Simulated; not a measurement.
A first try at a short molecular-dynamics run of BClFO, SMILES [O]B(F)Cl, using the program through its Python package.

`md_bclfo.py`
```python
import dft as az
import numpy as np

GEOMETRY = '''
O    -0.28600   -1.39860   -0.58460
B    -0.09280   -0.02320   -0.05670
F    -1.08830    1.03400   -0.27780
Cl    1.52270    0.32750    0.89880
'''

molecule = az.Crystal.molecule()
for line in GEOMETRY.strip().splitlines():
    symbol, *xyz = line.split()
    molecule = molecule.atom(symbol, [float(v) for v in xyz])

setup = (
    molecule.calculation()
    .basis(gaussian='6-31G')
    .functional('BLYP')
    .md('nvt_langevin', timestep=2.0, steps=20, temperature=500, initial_velocities='maxwell_boltzmann', seed=25, friction=0.05)
)
frames = []
setup.session().plan().execute(on_event=lambda e: frames.append(e['data']) if e['event'] == 'md_step' else None)
print('t (fs)   E_pot (eV)      E_kin (eV)   T (K)   d(0-1) (A)')
for f in frames[::2]:
    xyz = np.array(f['positions_ang'])
    print(f'{f["time_fs"]:6.2f} {f["lagrangian_ev"]:14.5f} {f["e_kin_ev"]:10.5f} {f["temperature_k"]:8.1f} {np.linalg.norm(xyz[0] - xyz[1]):9.4f}')
print('mean temperature', round(float(np.mean([f['temperature_k'] for f in frames])), 1), 'K')
```

Running `python md_bclfo.py` prints:
```text
t (fs)   E_pot (eV)      E_kin (eV)   T (K)   d(0-1) (A)
  0.00   -17960.94324    0.19389    375.0    1.4858
  4.00   -17961.10047    0.38151    737.9    1.4360
  8.00   -17961.29623    0.51343    993.0    1.3688
 12.00   -17961.26800    0.31900    617.0    1.3081
 16.00   -17961.09731    0.24790    479.5    1.2863
 20.00   -17961.05546    0.21503    415.9    1.3015
 24.00   -17961.25843    0.36730    710.4    1.3191
 28.00   -17961.30294    0.42378    819.6    1.3514
 32.00   -17961.27833    0.17503    338.5    1.3843
 36.00   -17961.26216    0.10787    208.6    1.4108
 40.00   -17961.31484    0.29543    571.4    1.4161
mean temperature 566.8 K
```

The script ran to its end, but the result can't be trusted. Why?

The fault: an open-shell molecule is run without spin. The change:

```diff
--- before
+++ after
@@ -19,2 +19,3 @@
     .functional('BLYP')
+    .spin('collinear', total=1)
     .md('nvt_langevin', timestep=2.0, steps=20, temperature=500, initial_velocities='maxwell_boltzmann', seed=25, friction=0.05)
```

The mended script runs so:

```console
$ python md_bclfo.py
t (fs)   E_pot (eV)      E_kin (eV)   T (K)   d(0-1) (A)
  0.00   -17960.96231    0.19389    375.0    1.4858
  4.00   -17961.11999    0.38193    738.7    1.4359
  8.00   -17961.31602    0.51348    993.1    1.3683
 12.00   -17961.28670    0.31907    617.1    1.3074
 16.00   -17961.11511    0.24712    478.0    1.2858
 20.00   -17961.07243    0.21366    413.2    1.3013
 24.00   -17961.27692    0.36690    709.6    1.3187
 28.00   -17961.32350    0.42585    823.6    1.3508
 32.00   -17961.29904    0.17649    341.4    1.3840
 36.00   -17961.28050    0.10782    208.5    1.4109
 40.00   -17961.33134    0.29357    567.8    1.4165
mean temperature 566.7 K
```

Total energies depend on the basis set; only differences at equal settings carry meaning. The trajectory is only some femtoseconds long, so its temperature is not equilibrated; where the script doesn't relax first, it starts from a rough generated geometry. The species is open-shell (spin multiplicity 2). The printed temperature counts all 3N degrees of freedom under Langevin dynamics, so the first row lies under the target. Timing: 34 s on 1 thread of Arm Neoverse V1 (shared host), peak memory 0.17 GiB.

(Lines on the test bed's own set-up are left out of the output.)
